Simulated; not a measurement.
# CaGe3N: one candidate of a structure search, part 3 of 3

Aim: relax a trial structure of CaGe3N and see where it ends.

DFT PBE, scalar-relativistic, plane waves, PAW. The steps go on from the part before.

### 4 Final relaxation

The end of the coarse run is made exact in the group found at a tolerance of 0.06 Å and reduced to its primitive cell.

input.yaml reads:

```yaml
crystal:
  lattice:
    - [4.5109788121, 0.0, 0.0]
    - [0.0, 4.5109788121, 0.0]
    - [0.0, 0.0, 4.5109788121]
  atoms:
    - { symbol: Ca, position: [0.0, 0.0, 0.0] }
    - { symbol: Ge, position: [0.0, 0.5, 0.5] }
    - { symbol: Ge, position: [0.5, 0.0, 0.5] }
    - { symbol: Ge, position: [0.5, 0.5, 0.0] }
    - { symbol: "N", position: [0.5, 0.5, 0.5] }
basis:
  ecutwfc: 420
kpoints:
  mp_grid: { grid: [8, 8, 8] }
hamiltonian:
  xc: pbe
scf:
  occupations: { method: gaussian, width: 0.1 }
output:
  forces: true
  stress: true
  eigenvalues: true
relax:
  adjacent_minimum: "off"
  f_tol: 0.01
  max_steps: 80
  cell: { stress_tol: 0.05 }
```

Command:

```
$ dft run input.yaml --threads 1 --pin off --max-ram 2560MiB --backend cpu --events-out ev --progress --plain --runs-dir out
```

Output:

```text
Warning: RAYON_NUM_THREADS=1 ignored (pool sized by the plan → 1); use --threads N
Engine: dft, x86_64-unknown-linux-gnu
Pseudopotentials: kind: paw
Pseudopotential: Ca, paw, valence charge 10, recommended cutoff 420 eV (normal), Ca.paw
Pseudopotential: Ge, paw, valence charge 14, recommended cutoff 420 eV (normal), Ge.paw
Pseudopotential: N, paw, valence charge 5, recommended cutoff 420 eV (normal), N.paw
Functional definition: PBE
  parameter kappa = 0.804
  parameter beta = 0.06672455060314922
  exchange = pbe_x(kappa = kappa, mu = beta*pi^2/3)
  correlation = pbe_c(beta = beta)
Crystal: 5 atoms, lattice volume = 91.794 Å³
Basis set: ecut = 420 eV, 1791 PW (Γ), exchange–correlation on 64×64×64 points (8 copies of the dense FFT grid, shifted against one another)
Bands: 35, of which v1, the nominal top of the filled ones, is band 29 counted from 1 (28 counted from 0)
Symmetry: 48 space group operations
Space group: Pm-3m (ITA 221), of the structure as read, at distance tolerance 4.5e-5 Å
k-points: 35 of 512
Non-local potential: Ca, projectors of the file, l = 0: 3, l = 1: 2, l = 2: 2
Non-local potential: Ge, projectors of the file, l = 0: 2, l = 1: 2, l = 2: 3, l = 3: 1
Non-local potential: N, projectors of the file, l = 0: 2, l = 1: 2, l = 2: 1
PAW form: soft (Blöchl's): semilocal exchange-correlation on the pseudo side does not see the compensation charge
PAW one-centre angular grid: Ca, 110 points (default); XC on 64 Gauss nodes
PAW one-centre angular grid: Ge, 590 points (default); XC on 64 Gauss nodes
PAW one-centre angular grid: N, 110 points (default); XC on 64 Gauss nodes
Initial density: superposition of atomic densities (neutral atoms: chi_scale 0, normalization atom), corrected by the library's trained network
Initial wavefunctions: pseudopotential atomic-orbital guess
Functional: x = pbe(κ = 0.804, μ = 0.2195149727645171), c = pbe(β = 0.06672455060314922)
SCF iter   1: F=—  HF=-15084.056351 eV  |F-HF|=—  |Δ(HF+E_count)|=         —  Δρ=1.76e-2  dr2=5.34e-1  ethr=1.77e-3  ⟨swp⟩=7.5  Hψ=5156  notcnv=0
preconditioner: auto → Kerker (q_TF=auto, 2.520 Å⁻¹)  [metal: Δε(μ)=0.016 eV  Ē_g=20.091 eV  σ=0.100 eV  W_gap=0.09  n_scr=26 (ndim 8)  ℏωp=28.7 eV  f_vac=0.000  D(μ)=2.87/eV (n_scr^D=18)]
SCF iter   2: F=—  HF=-15084.003997 eV  |F-HF|=—  |Δ(HF+E_count)|=   5.24e-2  Δρ=1.46e-2  dr2=2.13e-1  ethr=9.37e-4  ⟨swp⟩=2.1  Hψ=1802  notcnv=0  defer=16
SCF iter   3: F=—  HF=-15083.984145 eV  |F-HF|=—  |Δ(HF+E_count)|=   1.99e-2  Δρ=3.07e-3  dr2=2.82e-2  ethr=3.74e-4  ⟨swp⟩=2.0  Hψ=1436  notcnv=0  defer=16
SCF iter   4: F=—  HF=-15083.999978 eV  |F-HF|=—  |Δ(HF+E_count)|=   1.58e-2  Δρ=1.27e-2  dr2=2.43e-1  ethr=4.94e-5  ⟨swp⟩=2.0  Hψ=1575  notcnv=0  defer=16  recentre
SCF iter   5: F=—  HF=-15083.979150 eV  |F-HF|=—  |Δ(HF+E_count)|=   2.08e-2  Δρ=5.26e-4  dr2=6.51e-4  ethr=4.94e-5  ⟨swp⟩=2.0  Hψ=1796  notcnv=0  defer=17
SCF iter   6: F=—  HF=-15083.979127 eV  |F-HF|=—  |Δ(HF+E_count)|=   2.23e-5  Δρ=6.35e-4  dr2=6.76e-4  ethr=1.14e-6  ⟨swp⟩=1.1  Hψ=1198  notcnv=0  defer=17
SCF iter   7: F=—  HF=-15083.979065 eV  |F-HF|=—  |Δ(HF+E_count)|=   6.25e-5  Δρ=6.86e-5  dr2=7.24e-6  ethr=1.14e-6  ⟨swp⟩=1.9  Hψ=1300  notcnv=0  defer=17
SCF iter   8: F=—  HF=-15083.979192 eV  |F-HF|=—  |Δ(HF+E_count)|=   1.27e-4  Δρ=1.32e-4  dr2=2.85e-5  ethr=1.27e-8  ⟨swp⟩=2.2  Hψ=1683  notcnv=0  defer=17
SCF iter   9: F=—  HF=-15083.979189 eV  |F-HF|=—  |Δ(HF+E_count)|=   2.57e-6  Δρ=2.08e-5  dr2=7.42e-7  ethr=1.27e-8  ⟨swp⟩=2.0  Hψ=1377  notcnv=0  defer=17
SCF iter  10: F=-15083.979189 eV  HF=-15083.979189 eV  |F-HF|=1.01e-9  |Δ(HF+E_count)|=   6.76e-8  Δρ=1.17e-6  dr2=1.76e-9  ethr=1.75e-10  ⟨swp⟩=7.0  Hψ=4607  notcnv=0
SCF 1 converged in 10 iterations: F = -15083.979189 eV  dr2 = 1.76e-9
relax step   1: F+E_penalty+E_count = -15083.97918916 eV  Δ(F+E_penalty+E_count) = +0.000e0 eV  max|allowed force component| = 3.576e-29 eV/Å  Δτ_max = 0.0000 Å  P = +0.877 GPa  Ω = 91.794 Å³  (10 SCF iters, dr2 threshold 1.00e-7 eV, accepted)
Crystal: 5 atoms, lattice volume = 92.971 Å³
Basis set: ecut = 420 eV, 1839 PW (Γ), exchange–correlation on 64×64×64 points (8 copies of the dense FFT grid, shifted against one another)
Initial density: handed on by an earlier stage of this run
Initial wavefunctions: those handed on with the density
iter 1 solved again at ethr=4.30e-6 eV; its pass at ethr=3.10e-3 eV (dr2=2.45e-3 eV) is discarded
SCF iter   1: F=—  HF=-15083.982185 eV  |F-HF|=—  |Δ(HF+E_count)|=         —  Δρ=8.39e-4  dr2=2.53e-3  ethr=4.30e-6  ⟨swp⟩=2.3  Hψ=5570  notcnv=0
preconditioner: auto → Kerker (q_TF=auto, 2.515 Å⁻¹)  [metal: Δε(μ)=0.012 eV  Ē_g=20.163 eV  σ=0.100 eV  W_gap=0.07  n_scr=26 (ndim 8)  ℏωp=28.6 eV  f_vac=0.000  D(μ)=5.80/eV (n_scr^D=56)]
SCF iter   2: F=—  HF=-15083.981820 eV  |F-HF|=—  |Δ(HF+E_count)|=   3.65e-4  Δρ=4.83e-4  dr2=8.65e-4  ethr=4.30e-6  ⟨swp⟩=1.4  Hψ=1240  notcnv=0
SCF iter   3: F=—  HF=-15083.981580 eV  |F-HF|=—  |Δ(HF+E_count)|=   2.40e-4  Δρ=2.02e-4  dr2=7.04e-5  ethr=1.52e-6  ⟨swp⟩=2.0  Hψ=1390  notcnv=0
SCF iter   4: F=—  HF=-15083.981688 eV  |F-HF|=—  |Δ(HF+E_count)|=   1.08e-4  Δρ=7.78e-5  dr2=5.69e-6  ethr=1.24e-7  ⟨swp⟩=2.0  Hψ=2191  notcnv=0
iter 5 did not close the SCF: its close was put off for the readings that it lacked (scf_convergence_deferred on its scf_iter line)
SCF iter   5: F=-15083.981682 eV  HF=-15083.981682 eV  |F-HF|=7.15e-8  |Δ(HF+E_count)|=   5.82e-6  Δρ=2.49e-5  dr2=4.32e-7  ethr=9.99e-9  ⟨swp⟩=2.0  Hψ=2183  notcnv=0
SCF iter   6: F=-15083.981682 eV  HF=-15083.981682 eV  |F-HF|=5.05e-9  |Δ(HF+E_count)|=   1.49e-7  Δρ=3.72e-6  dr2=1.02e-8  ethr=7.58e-10  ⟨swp⟩=2.8  Hψ=3956  notcnv=0
SCF 2 converged in 6 iterations: F = -15083.981682 eV  dr2 = 1.02e-8
relax step   2: F+E_penalty+E_count = -15083.98168220 eV  Δ(F+E_penalty+E_count) = -2.493e-3 eV  max|allowed force component| = 8.651e-30 eV/Å  Δτ_max = 0.0000 Å  P = +0.030 GPa  Ω = 92.971 Å³  energy of the carried Pulay correction = -8.048e-4 eV  (6 SCF iters, dr2 threshold 5.00e-7 eV, accepted)
Initial wavefunctions: pseudopotential atomic-orbital guess (no wavefunctions were taken with the density)
iter 1 solved again at ethr=4.96e-7 eV; its pass at ethr=3.10e-3 eV (dr2=2.83e-4 eV) is discarded
SCF iter   1: F=—  HF=-15083.980530 eV  |F-HF|=—  |Δ(HF+E_count)|=         —  Δρ=5.60e-4  dr2=7.13e-6  ethr=4.96e-7  ⟨swp⟩=3.0  Hψ=7776  notcnv=0
preconditioner: auto → Kerker (q_TF=auto, 2.515 Å⁻¹)  [metal: Δε(μ)=0.022 eV  Ē_g=20.142 eV  σ=0.100 eV  W_gap=0.12  n_scr=26 (ndim 8)  ℏωp=28.6 eV  f_vac=0.000  D(μ)=5.72/eV (n_scr^D=56)]
SCF iter   2: F=—  HF=-15083.982077 eV  |F-HF|=—  |Δ(HF+E_count)|=   1.55e-3  Δρ=2.84e-4  dr2=1.58e-6  ethr=1.25e-8  ⟨swp⟩=2.0  Hψ=1474  notcnv=0
SCF iter   3: F=—  HF=-15083.982551 eV  |F-HF|=—  |Δ(HF+E_count)|=   4.74e-4  Δρ=1.76e-5  dr2=9.72e-9  ethr=2.77e-9  ⟨swp⟩=1.9  Hψ=1326  notcnv=0
SCF iter   4: F=—  HF=-15083.982553 eV  |F-HF|=—  |Δ(HF+E_count)|=   1.77e-6  Δρ=1.68e-6  dr2=1.70e-9  ethr=1.70e-11  ⟨swp⟩=2.0  Hψ=2195  notcnv=0
SCF iter   5: F=—  HF=-15083.982553 eV  |F-HF|=—  |Δ(HF+E_count)|=   2.15e-9  Δρ=7.11e-7  dr2=3.23e-10  ethr=2.97e-12  ⟨swp⟩=2.0  Hψ=2164  notcnv=0
SCF iter   6: F=-15083.982553 eV  HF=-15083.982553 eV  |F-HF|=4.73e-11  |Δ(HF+E_count)|=  2.53e-10  Δρ=1.88e-7  dr2=4.64e-11  ethr=1.00e-12  ⟨swp⟩=2.0  Hψ=4431  notcnv=0
SCF 3 converged in 6 iterations: F = -15083.982553 eV  dr2 = 4.64e-11
relax step   3: F+E_penalty+E_count = -15083.98255271 eV  Δ(F+E_penalty+E_count) = -8.705e-4 eV  max|allowed force component| = 1.496e-29 eV/Å  Δτ_max = 0.0000 Å  P = +0.041 GPa  Ω = 92.971 Å³  stress off target by 4.11e-2 GPa  SCF on the basis re-selected at this cell (its energy is not comparable with the rows above)  (6 SCF iters)
basis re-selected at this cell: Δ(F+E_penalty+E_count) = -8.705e-4 eV, ΔP = +0.012 GPa vs the last step (what re-selecting the basis moved, of the pressure what is left beyond the Pulay correction that the steps carried, after the strain that the cell walked since its last selection, with what the two solves' SCF thresholds leave and, on support functions, any second-order correction that the steps lacked; it is no measure of the basis error at this ecutwfc). This SCF's stress stands 4.11e-2 GPa from its target on what of the cell is left free (relax.cell.stress_tol is 5.00e-2 GPa) and its largest allowed force component is 1.50e-29 eV/Å (relax.f_tol is 1.00e-2 eV/Å): within both
SCF converged after 6 iterations
Free energy (F): -15083.982553 eV
Harris-Foulkes:  -15083.982553 eV  (|F-HF|=4.73e-11)
Internal energy: -15083.953969 eV  (E = F + TS)
E sigma→0 (E₀):  -15083.968261 eV
Entropy (-TS):   -0.028584 eV (-5.717 meV/atom)
Fermi energy:    9.536433 eV
--- Per-component energies (eV) ---
  E_band       = -502.069437
  E_kinetic    = 735.384402
  E_local      = -7739.100919  (includes V_loc(G=0)·N_el)
  E_nonlocal   = 1356.049525
  E_hartree    = 3293.644728
  E_xc         = -422.965120
  E_vxc        = -439.642692  (∫ρ·V_xc dr)
  E_paw        = -7033.912976  (= ΣΔE_a)
  E_vpaw       = -1002.050587  (= ΣTr[D̂ρ^β])
  E_aug_tail   = 0.000920  (compensation charges beyond the density's cutoff)
  E_ewald      = -5273.054529
  E_smearing   = -0.028584  (= −TS)
  E_closure    = -0.000000  (closes the sum)
  Σ components = -15083.982553   (vs F -15083.982553, Δ=0.00e0)
--- Forces (eV/Å), atoms counted from 1 ---
  atom   1  Ca     0.00000000     0.00000000    -0.00000000
  atom   2  Ge     0.00000000    -0.00000000     0.00000000
  atom   3  Ge    -0.00000000     0.00000000     0.00000000
  atom   4  Ge     0.00000000     0.00000000     0.00000000
  atom   5  N      0.00000000    -0.00000000     0.00000000
  max |Σ_I F_I| component: 2.22e-29 eV/Å
--- Stress (GPa, compression-positive) ---
        0.041124      -0.000000      -0.000000
       -0.000000       0.041124      -0.000000
       -0.000000      -0.000000       0.041124
  P = ⅓ Tr σ = 0.0411 GPa (0.411 kbar)
--- Band table (eV; the first three rows and the last of 35) ---
  k-point 0: bands = ["-31.2063", "-14.9670", "-14.9183", "-14.9183", "-14.9183", "-14.8766", "-14.8766", "-14.8714", "-14.8714", "-14.8692", "-14.8692", "-14.8692", "-14.8416", "-14.8416", "-14.8416", "-14.8334", "-12.2540", "-12.2540", "-12.2540", "-5.5788", "1.7995", "3.4578", "3.4578", "4.1571", "4.1571", "4.1571", "10.5435", "10.5435", "10.5435", "11.5973", "11.5973", "11.5973", "12.5242", "12.5242", "12.6053"]
  k-point 1: bands = ["-31.2061", "-14.9635", "-14.9180", "-14.9157", "-14.9157", "-14.8772", "-14.8753", "-14.8731", "-14.8711", "-14.8696", "-14.8696", "-14.8695", "-14.8446", "-14.8446", "-14.8416", "-14.8348", "-12.2580", "-12.2530", "-12.2530", "-5.5424", "1.5859", "2.7755", "3.5079", "4.1964", "4.1964", "5.3226", "10.2135", "10.4369", "10.4369", "10.6591", "11.0505", "11.0505", "12.6461", "12.6848", "13.2830"]
  k-point 2: bands = ["-31.2059", "-14.9543", "-14.9172", "-14.9080", "-14.9080", "-14.8818", "-14.8748", "-14.8728", "-14.8707", "-14.8707", "-14.8703", "-14.8695", "-14.8528", "-14.8528", "-14.8416", "-14.8385", "-12.2676", "-12.2504", "-12.2504", "-5.4500", "0.9298", "2.5480", "3.6384", "4.2963", "4.2963", "6.9761", "9.6017", "9.6046", "10.0745", "10.0745", "10.4940", "10.4940", "12.7511", "13.0955", "14.3426"]
  k-point 34: bands = ["-31.2041", "-14.9120", "-14.9120", "-14.9120", "-14.8899", "-14.8899", "-14.8899", "-14.8893", "-14.8737", "-14.8737", "-14.8737", "-14.8629", "-14.8629", "-14.8394", "-14.8394", "-14.8394", "-12.2721", "-12.2721", "-12.2721", "-4.9082", "0.8775", "0.8775", "0.8775", "6.3016", "6.3016", "6.3016", "9.6266", "9.6266", "9.6266", "11.3942", "11.5739", "13.8095", "13.8095", "14.3161", "14.3161"]
--- Relaxed structure (2 steps of the walk, 2 accepted, 1 SCFs on fresh bases) ---
  F+E_penalty+E_count = -15083.98255271 eV   max|allowed force component| = 1.496e-29 eV/Å   (the final SCF, on the basis selected at the relaxed cell)
  cell:  # Å, volume = 92.9706 Å³
    - [4.530177302294182, -1.7654357823549661e-34, -1.6049416203226964e-34]
    - [-3.6913657267422018e-34, 4.530177302294182, -3.209883240645393e-35]
    - [-1.6049416203226964e-34, -3.209883240645393e-35, 4.530177302294182]
  atoms:
    - { symbol: Ca, position: [1.6899819338729826e-36, 2.7795755491331945e-37, 4.669686922543767e-37] }
    - { symbol: Ge, position: [1.6899819338729866e-36, 0.5, 0.5] }
    - { symbol: Ge, position: [0.5, -1.0562387086706126e-36, 0.5] }
    - { symbol: Ge, position: [0.5, 0.5, 2.2236604393065332e-38] }
    - { symbol: N, position: [0.5, 0.5, 0.5] }
```

Wall time 25 s (1 thread of Intel Xeon at 2.70GHz, shared host); peak memory 0.44 GiB.

The steps of the relaxation:

| step | energy from step 1 (eV/cell) | largest force component (eV/Å) | pressure (GPa) | volume (Å³) |
| --- | --- | --- | --- | --- |
| 1 | 0.0000 | 0.0000 | 0.88 | 91.79 |
| 2 | -0.0025 | 0.0000 | 0.03 | 92.97 |
| 3 | -0.0034 | 0.0000 | 0.04 | 92.97 |

Step 1 is the start. Step 3 repeats the geometry before it on a plane-wave basis chosen anew for that cell, so its energy need not be comparable with the rows above.

|  | before | after | change |
| --- | --- | --- | --- |
| a (Å) | 4.511 | 4.530 | +0.4 % |
| b (Å) | 4.511 | 4.530 | +0.4 % |
| c (Å) | 4.511 | 4.530 | +0.4 % |
| volume (Å³/atom) | 18.36 | 18.59 | +1.3 % |
| shortest distance (Å) | 2.255 | 2.265 | +0.4 % |
| space group (0.01 Å) | Pm-3m | Pm-3m | same |

Forces and stress were held to the start's 48 operations: a distortion of lower symmetry was not tested.

### 5 Changed: eigensolver.kind davidson

input.yaml reads:

```yaml
crystal:
  lattice:
    - [4.5301773023, 0.0, 0.0]
    - [0.0, 4.5301773023, 0.0]
    - [0.0, 0.0, 4.5301773023]
  atoms:
    - { symbol: Ca, position: [0.0, 0.0, 0.0] }
    - { symbol: Ge, position: [0.0, 0.5, 0.5] }
    - { symbol: Ge, position: [0.5, 0.0, 0.5] }
    - { symbol: Ge, position: [0.5, 0.5, 0.0] }
    - { symbol: "N", position: [0.5, 0.5, 0.5] }
basis:
  ecutwfc: 420
kpoints:
  mp_grid: { grid: [8, 8, 8] }
hamiltonian:
  xc: pbe
scf:
  occupations: { method: gaussian, width: 0.1 }
  eigensolver: { kind: davidson }
output:
  forces: true
  eigenvalues: true
  stress: true
```

Command:

```
$ dft run input.yaml --threads 1 --pin off --max-ram 2560MiB --backend cpu --events-out ev --progress --plain --runs-dir out
```

Output, shortened:

```text
Warning: RAYON_NUM_THREADS=1 ignored (pool sized by the plan → 1); use --threads N
[...]
[... 5 set-up lines as earlier in the session ...]
[...]
Crystal: 5 atoms, lattice volume = 92.971 Å³
[...]
  atom   2  Ge     0.00000000    -0.00000000    -0.00000000
  atom   3  Ge     0.00000000    -0.00000000     0.00000000
  atom   4  Ge     0.00000000     0.00000000    -0.00000000
  atom   5  N      0.00000000    -0.00000000     0.00000000
[...]
--- Stress (GPa, compression-positive) ---
        0.041189      -0.000000       0.000000
        0.000000       0.041189       0.000000
        0.000000       0.000000       0.041189
  P = ⅓ Tr σ = 0.0412 GPa (0.412 kbar)
--- Band table (eV; the first three rows and the last of 35) ---
[...]
```

It took 14 s on 1 thread of Intel Xeon at 2.70GHz, shared host; peak memory 0.4 GiB.

| run | ending | energy change | pressure (GPa) | gap (eV) | force (eV/Å) | cycles | time |
| --- | --- | --- | --- | --- | --- | --- | --- |
| step 4 | converged | 0 | 0.0 | 0.00 | 0.00 | - | 25 s |
| variant | converged | 0.0 meV/atom | 0.0 | 0.00 | 0.00 | 10 | 14 s |

The changed solver doesn't alter the result here (within 0.5 meV/atom).

### 6 Results

This closing draws on all 3 parts. Changes of volume or cell count from the first structure of part 1.

```
                                                              quantity                                                                      value
                                symmetry at the end (tolerance 0.05 Å)                                                space group Pm-3m (No. 221)
                                                     conventional cell  a = 4.530 Å, b = 4.530 Å, c = 4.530 Å, α = 90.00°, β = 90.00°, γ = 90.00°
                                                                volume                                                              18.59 Å³/atom
energy over the elements (uncorrected; H, N, O, F and Cl as molecules)                                                              +0.37 eV/atom
                                                       gap on the mesh                                                               none (metal)
```

**Reading.** The space group Pm-3m (No. 221) is kept, and the volume per atom grows by 21.7 % from the first guess. With a positive formation energy it can't be a ground state. No finished test with a distortion of lower symmetry is shown, so the end may be a saddle point. Spin polarisation is off in the runs that give these values; a magnetic solution could lie lower.
